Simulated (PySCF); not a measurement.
# C₆H₁₂O: runs on many settings, part 2 of 3

PySCF 2.14.0. Atoms count from 0.

**3. J couplings: HF/6-31G-J**

What the job is given:

```
{"job": {"kind": "j", "xc": "HF", "basis": "6-31G-J", "scf": {"conv": 0.1, "max_cycle": 100}}, "charge": 0, "multiplicity": 1}
C      2.171030    -0.223316     0.260508
C      0.655125    -0.143053     0.408750
C      0.132282     1.251943     0.056532
C     -1.394592     1.272273     0.141628
O     -1.982362     0.311724    -0.704469
C     -1.565748    -0.993636    -0.378270
C     -0.049798    -1.156972    -0.495680
H      2.463916    -0.009677    -0.765183
H      2.657511     0.498178     0.913438
H      2.528053    -1.218075     0.518204
H      0.392130    -0.362189     1.450916
H      0.433043     1.501664    -0.963021
H      0.546388     2.001182     0.733142
H     -1.708491     1.091884     1.183053
H     -1.792307     2.236163    -0.183063
H     -2.086515    -1.653124    -1.075785
H     -1.884923    -1.239453     0.647933
H      0.230008    -2.175966    -0.224241
H      0.245447    -0.980299    -1.531853
```

With the program's defaults for keys left out, this is: HF/6-31G-J indirect spin-spin coupling, non-relativistic, gas phase.

What it wrote:

```text
final grid: 142920 points
cycle   1  E = -308.8672894281  dE =  1.744e+00  |g| = 5.519e-01  |ddm| = 3.590e+00
cycle   2  E = -308.9431546459  dE = -7.587e-02  |g| = 3.002e-01  |ddm| = 7.678e-01
converged SCF energy = -308.9431546459

Indirect spin-spin couplings (Hz)
  i      j    bonds     total        FC       PSO       DSO        SD
  0 C    1 C    1     64.278    64.334    -0.285     0.228         -
  0 C    2 C    2     -6.746    -6.627    -0.144     0.025         -
  0 C    3 C    3      6.576     6.621     0.010    -0.055         -
  0 C    4 O    4     -0.498    -0.532     0.003     0.031         -
  0 C    5 C    3      6.580     6.625     0.010    -0.055         -
  0 C    6 C    2     -6.744    -6.625    -0.144     0.025         -
  0 C    7 H    1    170.391   168.415     1.157     0.819         -
  0 C    8 H    1    168.751   166.736     1.224     0.791         -
  0 C    9 H    1    168.667   166.652     1.224     0.791         -
  0 C   10 H    2    -13.953   -13.945     0.069    -0.078         -
  0 C   11 H    3      4.357     4.293    -0.018     0.082         -
  0 C   12 H    3      3.802     3.757     0.016     0.029         -
  0 C   13 H    4     -1.045    -0.945     0.117    -0.217         -
  0 C   14 H    4      0.337     0.476     0.150    -0.290         -
  0 C   15 H    4      0.339     0.478     0.150    -0.290         -
  0 C   16 H    4     -1.045    -0.945     0.117    -0.217         -
  0 C   17 H    3      3.799     3.754     0.016     0.029         -
  0 C   18 H    3      4.362     4.298    -0.018     0.082         -
  1 C    2 C    1     60.337    60.491    -0.428     0.274         -
  1 C    3 C    2     -8.229    -8.186    -0.101     0.059         -
  1 C    4 O    3     -0.769    -0.884     0.123    -0.009         -
  1 C    5 C    2     -8.235    -8.193    -0.101     0.059         -
  1 C    6 C    1     60.340    60.494    -0.428     0.274         -
  1 C    7 H    2    -15.542   -15.654     0.133    -0.022         -
  1 C    8 H    2    -14.066   -14.141     0.115    -0.039         -
  1 C    9 H    2    -14.069   -14.145     0.115    -0.039         -
  1 C   10 H    1    179.560   177.246     1.004     1.310         -
  1 C   11 H    2    -13.859   -14.021     0.096     0.066         -
  1 C   12 H    2    -13.972   -14.051     0.065     0.014         -
  1 C   13 H    3      4.169     4.028    -0.003     0.144         -
  1 C   14 H    3     11.565    11.805     0.134    -0.374         -
  1 C   15 H    3     11.573    11.813     0.135    -0.374         -
  1 C   16 H    3      4.166     4.025    -0.003     0.144         -
  1 C   17 H    2    -13.969   -14.048     0.066     0.013         -
  1 C   18 H    2    -13.867   -14.029     0.096     0.066         -
  2 C    3 C    1     59.223    59.376    -0.412     0.260         -
  2 C    4 O    2     -2.984    -3.027     0.059    -0.016         -
  2 C    5 C    3      2.757     2.781    -0.040     0.016         -
  2 C    6 C    2     -7.592    -7.548    -0.094     0.050         -
  2 C    7 H    3      4.443     4.375    -0.031     0.098         -
  2 C    8 H    3      4.255     4.178    -0.018     0.096         -
  2 C    9 H    3     15.065    15.309     0.134    -0.378         -
  2 C   10 H    2    -12.812   -12.895     0.041     0.043         -
  2 C   11 H    1    181.700   179.615     0.937     1.148         -
  2 C   12 H    1    175.766   173.571     1.108     1.087         -
  2 C   13 H    2     -8.533    -8.551     0.022    -0.004         -
  2 C   14 H    2    -11.836   -11.799     0.026    -0.062         -
  2 C   15 H    4     -2.127    -1.881     0.133    -0.380         -
  2 C   16 H    4      0.183     0.221     0.083    -0.121         -
  2 C   17 H    3      9.738     9.973     0.165    -0.400         -
  2 C   18 H    3      3.856     3.729     0.005     0.122         -
  3 C    4 O    1     24.812    24.690     0.281    -0.159         -
  3 C    5 C    2     -7.993    -7.706    -0.293     0.006         -
  3 C    6 C    3      2.751     2.775    -0.040     0.016         -
  3 C    7 H    4     -0.804    -0.718     0.105    -0.192         -
  3 C    8 H    4     -0.602    -0.503     0.079    -0.177         -
  3 C    9 H    4      1.466     1.615     0.133    -0.282         -
  3 C   10 H    3      3.809     3.713    -0.052     0.149         -
  3 C   11 H    2    -16.606   -16.670     0.030     0.035         -
  3 C   12 H    2    -12.425   -12.524     0.094     0.005         -
  3 C   13 H    1    191.557   189.775     0.600     1.183         -
  3 C   14 H    1    209.769   208.157     0.498     1.114         -
  3 C   15 H    3     13.716    14.159     0.125    -0.568         -
  3 C   16 H    3      2.821     2.770    -0.020     0.071         -
  3 C   17 H    4     -1.649    -1.410     0.125    -0.364         -
  3 C   18 H    4     -0.697    -0.628     0.061    -0.130         -
  4 O    5 C    1     24.788    24.670     0.278    -0.159         -
  4 O    6 C    2     -2.979    -3.022     0.059    -0.016         -
  4 O   11 H    3     -0.467    -0.320    -0.103    -0.044         -
  4 O   12 H    3     -3.792    -4.140     0.116     0.231         -
  4 O   13 H    2     -4.599    -4.121    -0.523     0.045         -
  4 O   14 H    2    -13.695   -13.095    -0.607     0.007         -
  4 O   15 H    2    -13.667   -13.067    -0.607     0.007         -
  4 O   16 H    2     -4.597    -4.119    -0.522     0.045         -
  4 O   17 H    3     -3.794    -4.142     0.116     0.232         -
  4 O   18 H    3     -0.465    -0.318    -0.103    -0.044         -
  5 C    6 C    1     59.208    59.361    -0.413     0.260         -
  5 C    7 H    4     -0.806    -0.720     0.105    -0.192         -
  5 C    8 H    4      1.461     1.610     0.133    -0.282         -
  5 C    9 H    4     -0.602    -0.504     0.079    -0.178         -
  5 C   10 H    3      3.809     3.713    -0.052     0.149         -
  5 C   11 H    4     -0.698    -0.629     0.061    -0.130         -
  5 C   12 H    4     -1.647    -1.408     0.125    -0.364         -
  5 C   13 H    3      2.820     2.769    -0.020     0.071         -
  5 C   14 H    3     13.709    14.152     0.126    -0.568         -
  5 C   15 H    1    209.761   208.149     0.498     1.114         -
  5 C   16 H    1    191.509   189.726     0.599     1.183         -
  5 C   17 H    2    -12.438   -12.537     0.094     0.005         -
  5 C   18 H    2    -16.619   -16.683     0.029     0.035         -
  6 C    7 H    3      4.423     4.356    -0.030     0.098         -
  6 C    8 H    3     15.054    15.299     0.134    -0.378         -
  6 C    9 H    3      4.266     4.188    -0.018     0.096         -
  6 C   10 H    2    -12.813   -12.896     0.041     0.043         -
  6 C   11 H    3      3.858     3.731     0.005     0.122         -
  6 C   12 H    3      9.732     9.967     0.165    -0.400         -
  6 C   13 H    4      0.183     0.220     0.083    -0.121         -
  6 C   14 H    4     -2.126    -1.880     0.133    -0.380         -
  6 C   15 H    2    -11.812   -11.775     0.026    -0.063         -
  6 C   16 H    2     -8.523    -8.541     0.022    -0.004         -
  6 C   17 H    1    175.742   173.547     1.108     1.087         -
  6 C   18 H    1    181.627   179.541     0.938     1.149         -
  7 H    8 H    2    -32.913   -31.584     0.911    -2.240         -
  7 H    9 H    2    -32.955   -31.628     0.910    -2.237         -
  7 H   10 H    3     18.324    19.959     0.946    -2.582         -
  7 H   11 H    4     -0.180    -1.031    -0.751     1.602         -
  7 H   12 H    4     -1.179    -0.848     0.129    -0.461         -
  7 H   13 H    5     -0.453     0.182     0.527    -1.163         -
  7 H   14 H    5     -0.580    -0.120     0.391    -0.852         -
  7 H   15 H    5     -0.580    -0.120     0.391    -0.852         -
  7 H   16 H    5     -0.453     0.183     0.527    -1.163         -
  7 H   17 H    4     -1.180    -0.847     0.131    -0.464         -
  7 H   18 H    4     -0.179    -1.029    -0.750     1.600         -
  8 H    9 H    2    -33.141   -31.768     0.965    -2.337         -
  8 H   10 H    3      6.391     6.552    -0.033    -0.128         -
  8 H   11 H    4     -1.029    -0.800     0.049    -0.278         -
  8 H   12 H    4     -0.265    -0.950    -0.634     1.319         -
  8 H   14 H    5     -0.448     0.009     0.400    -0.857         -
  8 H   16 H    5     -0.725    -0.252     0.418    -0.891         -
  8 H   17 H    4     -2.067    -1.221     0.558    -1.404         -
  8 H   18 H    4     -2.022    -1.177     0.556    -1.401         -
  9 H   10 H    3      6.373     6.536    -0.031    -0.131         -
  9 H   11 H    4     -2.023    -1.179     0.555    -1.400         -
  9 H   12 H    4     -2.067    -1.220     0.559    -1.405         -
  9 H   13 H    5     -0.726    -0.253     0.418    -0.891         -
  9 H   15 H    5     -0.448     0.009     0.400    -0.857         -
  9 H   17 H    4     -0.266    -0.951    -0.634     1.319         -
  9 H   18 H    4     -1.028    -0.800     0.048    -0.275         -
 10 H   11 H    3     17.440    19.005     0.930    -2.495         -
 10 H   12 H    3      6.593     6.590    -0.088     0.091         -
 10 H   14 H    4     -2.325    -1.427     0.554    -1.452         -
 10 H   15 H    4     -2.327    -1.428     0.555    -1.453         -
 10 H   17 H    3      6.595     6.592    -0.089     0.092         -
 10 H   18 H    3     17.441    19.007     0.930    -2.496         -
 11 H   12 H    2    -33.299   -32.397     0.780    -1.681         -
 11 H   13 H    3     17.982    19.615     0.899    -2.532         -
 11 H   14 H    3      7.593     7.631    -0.065     0.028         -
 11 H   15 H    5     -0.288     0.458     0.380    -1.126         -
 11 H   16 H    5     -1.049    -0.074     0.616    -1.591         -
 11 H   17 H    4     -2.207    -1.323     0.613    -1.497         -
 12 H   13 H    3      4.392     4.396    -0.045     0.041         -
 12 H   14 H    3      4.693     4.896     0.065    -0.267         -
 12 H   15 H    5      0.284     1.420     0.705    -1.841         -
 12 H   16 H    5     -0.601     0.048     0.425    -1.074         -
 12 H   17 H    4      0.610     1.612     0.769    -1.772         -
 12 H   18 H    4     -2.206    -1.322     0.612    -1.496         -
 13 H   14 H    2    -31.552   -30.535     0.739    -1.756         -
 13 H   15 H    4     -2.540    -1.355     0.557    -1.742         -
 13 H   16 H    4      1.073     0.077    -0.860     1.856         -
 13 H   17 H    5     -0.600     0.048     0.425    -1.073         -
 13 H   18 H    5     -1.049    -0.074     0.616    -1.591         -
 14 H   15 H    4     -2.170    -0.811     0.658    -2.018         -
 14 H   16 H    4     -2.541    -1.355     0.557    -1.742         -
 14 H   17 H    5      0.285     1.421     0.705    -1.841         -
 14 H   18 H    5     -0.289     0.458     0.380    -1.127         -
 15 H   16 H    2    -31.540   -30.522     0.740    -1.758         -
 15 H   17 H    3      4.691     4.894     0.065    -0.269         -
 15 H   18 H    3      7.600     7.638    -0.065     0.028         -
 16 H   17 H    3      4.399     4.403    -0.046     0.042         -
 16 H   18 H    3     17.983    19.616     0.900    -2.533         -
 17 H   18 H    2    -33.261   -32.357     0.781    -1.685         -
```

Run time: 15 s. Hardware: 1 thread of Arm Neoverse V2, shared host; peak memory 0.74 GiB.

It converged, yet the result is unsound: the SCF threshold of 0.1 Eh is far too loose. Its HOMO lies at -10.02 eV, against -6.70 eV in step 2 (B3LYP/cc-pVDZ), a different level, so the two don't compare directly.

**4. Shielding tensors: BP86/pcSseg-1**

The job, as its differences from that of step 3:

```diff
@@ -1,2 +1,2 @@
-{"job": {"kind": "j", "xc": "HF", "basis": "6-31G-J", "scf": {"conv": 0.1, "max_cycle": 100}}, "charge": 0, "multiplicity": 1}
+{"job": {"kind": "nmr", "xc": "BP86", "basis": "pcSseg-1", "pop": false}, "charge": 0, "multiplicity": 1}
 C      2.171030    -0.223316     0.260508
```

With the program's defaults for keys left out, this is: GIAO BP86/pcSseg-1 NMR shielding, non-relativistic, gas phase.

What it wrote:

```text
coarse grid: 15048 points
cycle   1  E = -310.8295145007  dE =  5.913e-01  |g| = 7.651e-01  |ddm| = 3.776e+00
cycle   2  E = -310.5390540088  dE =  2.905e-01  |g| = 1.397e+00  |ddm| = 2.472e+00
cycle   3  E = -310.9561093540  dE = -4.171e-01  |g| = 2.062e-01  |ddm| = 1.938e+00
cycle   4  E = -310.9636716871  dE = -7.562e-03  |g| = 7.119e-02  |ddm| = 2.235e-01
cycle   5  E = -310.9647145354  dE = -1.043e-03  |g| = 1.843e-02  |ddm| = 7.612e-02
cycle   6  E = -310.9647802764  dE = -6.574e-05  |g| = 6.558e-03  |ddm| = 2.315e-02
cycle   7  E = -310.9647899585  dE = -9.682e-06  |g| = 1.148e-03  |ddm| = 5.380e-03
final grid: 142920 points
cycle   8  E = -311.0425362101  dE = -8.587e-05  |g| = 1.166e-02  |ddm| = 4.310e-02
cycle   9  E = -311.0424662032  dE =  7.001e-05  |g| = 2.263e-02  |ddm| = 2.431e-02
cycle  10  E = -311.0425610216  dE = -9.482e-05  |g| = 1.995e-03  |ddm| = 1.810e-02
cycle  11  E = -311.0425618720  dE = -8.503e-07  |g| = 3.813e-04  |ddm| = 2.360e-03
cycle  12  E = -311.0425619058  dE = -3.382e-08  |g| = 8.367e-05  |ddm| = 4.746e-04
cycle  13  E = -311.0425619008  dE =  5.004e-09  |g| = 3.844e-05  |ddm| = 1.089e-04
cycle  14  E = -311.0425619011  dE = -3.447e-10  |g| = 5.536e-06  |ddm| = 3.325e-05
converged SCF energy = -311.0425619011

GIAO shielding tensors (ppm)
atom      isotropic    diamagn.    paramagn.     s11        s22        s33       span
  0 C      156.289     246.176     -89.887    139.124    145.365    184.379     45.255
  1 C      145.315     248.015    -102.700    137.569    138.652    159.723     22.154
  2 C      141.701     250.457    -108.756    130.551    141.502    153.051     22.500
  3 C      106.885     245.350    -138.466     80.659     92.512    147.484     66.825
  4 O      268.470     395.414    -126.944    203.744    280.375    321.290    117.546
  5 C      106.887     245.341    -138.455     80.653     92.527    147.481     66.828
  6 C      141.750     250.458    -108.708    130.665    141.536    153.049     22.383
  7 H       30.986      30.416       0.570     27.541     29.152     36.264      8.722
  8 H       30.578      29.588       0.990     26.623     28.103     37.010     10.387
  9 H       30.581      29.591       0.990     26.626     28.106     37.011     10.385
 10 H       30.401      33.546      -3.144     26.781     29.829     34.594      7.814
 11 H       30.571      32.407      -1.836     27.275     29.493     34.944      7.669
 12 H       30.315      31.845      -1.529     26.601     28.858     35.487      8.885
 13 H       28.103      30.185      -2.083     23.049     28.013     33.246     10.197
 14 H       27.398      28.515      -1.117     22.855     26.813     32.524      9.669
 15 H       27.397      28.516      -1.119     22.853     26.814     32.525      9.672
 16 H       28.104      30.187      -2.083     23.047     28.016     33.247     10.200
 17 H       30.320      31.846      -1.527     26.603     28.860     35.496      8.893
 18 H       30.573      32.408      -1.835     27.274     29.497     34.949      7.675
```

Wall time 34 s (1 thread of Arm Neoverse V2, shared host); peak memory 0.64 GiB.

Shifts follow as δ = σ(reference) − σ, with reference shieldings (ppm) from runs at the same level and on the same kind of geometry: 1H TMS 31.71, 13C TMS 182.3, 17O H2O 334.2. The references are single molecules in the gas phase, so shifts against H2O, NH3, PH3, H3PO4 or CFCl3 are not on the usual liquid scales and can be off by tens of ppm. Atoms listed in one row are averaged.

| atoms | environment | σ (ppm) | δ (ppm) |
| --- | --- | --- | --- |
| C3, C5 | sp3 CH2 bonded to O | 106.9 | 75.4 |
| C2, C6 | sp3 CH2 in a ring | 141.7 | 40.6 |
| C1 | sp3 CH in a ring | 145.3 | 37.0 |
| C0 | methyl carbon | 156.3 | 26.0 |
| H14, H15 | hydrogen on an sp3 CH2 bonded to O | 27.40 | 4.31 |
| H13, H16 | hydrogen on an sp3 CH2 bonded to O | 28.10 | 3.60 |
| H12, H17 | hydrogen on an sp3 CH2 in a ring | 30.32 | 1.39 |
| H10 | hydrogen on an sp3 CH in a ring | 30.40 | 1.31 |
| H11, H18 | hydrogen on an sp3 CH2 in a ring | 30.57 | 1.13 |
| H7, H8, H9 | hydrogen on a methyl carbon | 30.72 | 0.99 |
| O4 | ether oxygen | 268.5 | 65.8 |

Ring of atoms C1, C2, C3, O4, C5, C6: NICS(0) -2.3, NICS(1) -2.1, NICS(1)zz 2.1 ppm (means of both faces). The ring holds saturated atoms, so no π current runs round it: these values come from its σ bonds, any local π bonds and neighbouring rings, and say nothing of aromaticity.

**5. NMR shieldings: KT2/ANO-RCC-VDZP**

The job, as its differences from that of step 4:

```diff
@@ -1,2 +1,2 @@
-{"job": {"kind": "nmr", "xc": "BP86", "basis": "pcSseg-1", "pop": false}, "charge": 0, "multiplicity": 1}
+{"job": {"kind": "nmr", "xc": "KT2", "basis": "ANO-RCC-VDZP", "pop": false, "scf": {"max_cycle": 50}}, "charge": 2, "multiplicity": 1}
 C      2.171030    -0.223316     0.260508
```

With the program's defaults for keys left out, this is: GIAO KT2/ANO-RCC-VDZP NMR shielding, non-relativistic, gas phase.

What it wrote:

```text
final grid: 142920 points
cycle   1  E = -315.4283074989  dE =  1.507e+00  |g| = 5.293e-01  |ddm| = 5.906e+00
cycle   2  E = -314.1394803848  dE =  1.289e+00  |g| = 1.866e+00  |ddm| = 2.882e+00
cycle   3  E = -315.3744117260  dE = -1.235e+00  |g| = 6.226e-01  |ddm| = 2.552e+00
cycle   4  E = -315.4682211338  dE = -9.381e-02  |g| = 4.880e-01  |ddm| = 2.120e+00
cycle   5  E = -315.5220004012  dE = -5.378e-02  |g| = 1.559e-01  |ddm| = 5.935e-01
cycle   6  E = -315.5257174472  dE = -3.717e-03  |g| = 9.942e-02  |ddm| = 2.871e-01
cycle   7  E = -315.5268177779  dE = -1.100e-03  |g| = 5.878e-02  |ddm| = 1.475e-01
cycle   8  E = -315.5275787120  dE = -7.609e-04  |g| = 3.270e-02  |ddm| = 2.280e-01
cycle   9  E = -315.5278357275  dE = -2.570e-04  |g| = 2.066e-02  |ddm| = 1.839e-01
cycle  10  E = -315.5279479827  dE = -1.123e-04  |g| = 1.206e-02  |ddm| = 9.656e-02
cycle  11  E = -315.5279995171  dE = -5.153e-05  |g| = 3.716e-03  |ddm| = 5.757e-02
cycle  12  E = -315.5280051925  dE = -5.675e-06  |g| = 7.791e-04  |ddm| = 1.293e-02
cycle  13  E = -315.5280053007  dE = -1.082e-07  |g| = 4.896e-04  |ddm| = 2.206e-03
cycle  14  E = -315.5280053969  dE = -9.614e-08  |g| = 1.203e-04  |ddm| = 2.546e-03
cycle  15  E = -315.5280054024  dE = -5.541e-09  |g| = 4.756e-05  |ddm| = 3.782e-04
cycle  16  E = -315.5280054031  dE = -6.512e-10  |g| = 1.577e-05  |ddm| = 1.772e-04
converged SCF energy = -315.5280054031

GIAO shielding tensors (ppm)
atom      isotropic    diamagn.    paramagn.     s11        s22        s33       span
  0 C    -1772.762     241.915   -2014.677  -3082.710  -2461.133    225.557   3308.267
  1 C    -2142.179     255.345   -2397.524  -3672.021  -2937.178    182.662   3854.683
  2 C    -1723.246     250.397   -1973.644  -3446.244  -1887.800    164.305   3610.550
  3 C     -656.453     245.858    -902.311  -1627.227   -477.705    135.574   1762.802
  4 O    -3901.684     390.171   -4291.855  -7676.590  -4827.328    798.866   8475.456
  5 C     -658.075     245.841    -903.916  -1634.089   -476.280    136.144   1770.233
  6 C    -1725.084     250.408   -1975.492  -3461.242  -1878.352    164.341   3625.582
  7 H      -13.183      28.092     -41.275   -131.304     33.214     58.543    189.847
  8 H       -3.471      27.044     -30.514   -112.423     43.576     58.436    170.859
  9 H       -3.472      27.046     -30.517   -112.414     43.750     58.248    170.662
 10 H      -22.096      34.746     -56.841   -159.884     24.572     69.024    228.909
 11 H      -26.741      32.373     -59.114   -137.249     19.935     37.090    174.338
 12 H      -32.736      29.647     -62.383   -173.704     21.676     53.821    227.525
 13 H       10.477      29.723     -19.245    -38.502     29.815     40.119     78.622
 14 H       25.015      26.270      -1.255    -17.600     30.016     62.628     80.228
 15 H       25.020      26.274      -1.253    -17.650     29.967     62.744     80.394
 16 H       10.392      29.722     -19.331    -38.744     29.878     40.040     78.784
 17 H      -32.946      29.654     -62.600   -174.389     21.692     53.860    228.250
 18 H      -26.695      32.380     -59.075   -137.217     19.984     37.148    174.365
```

It took 1.9 min on 1 thread of Arm Neoverse V2, shared host; peak memory 0.68 GiB.

It converged, yet the result is unsound: the charge was changed to 2, at the geometry of the original. Its HOMO lies at -18.51 eV, against -5.71 eV in step 4 (BP86/pcSseg-1), a different level, so the two don't compare directly.

(Part 2 of 3 ends here.)
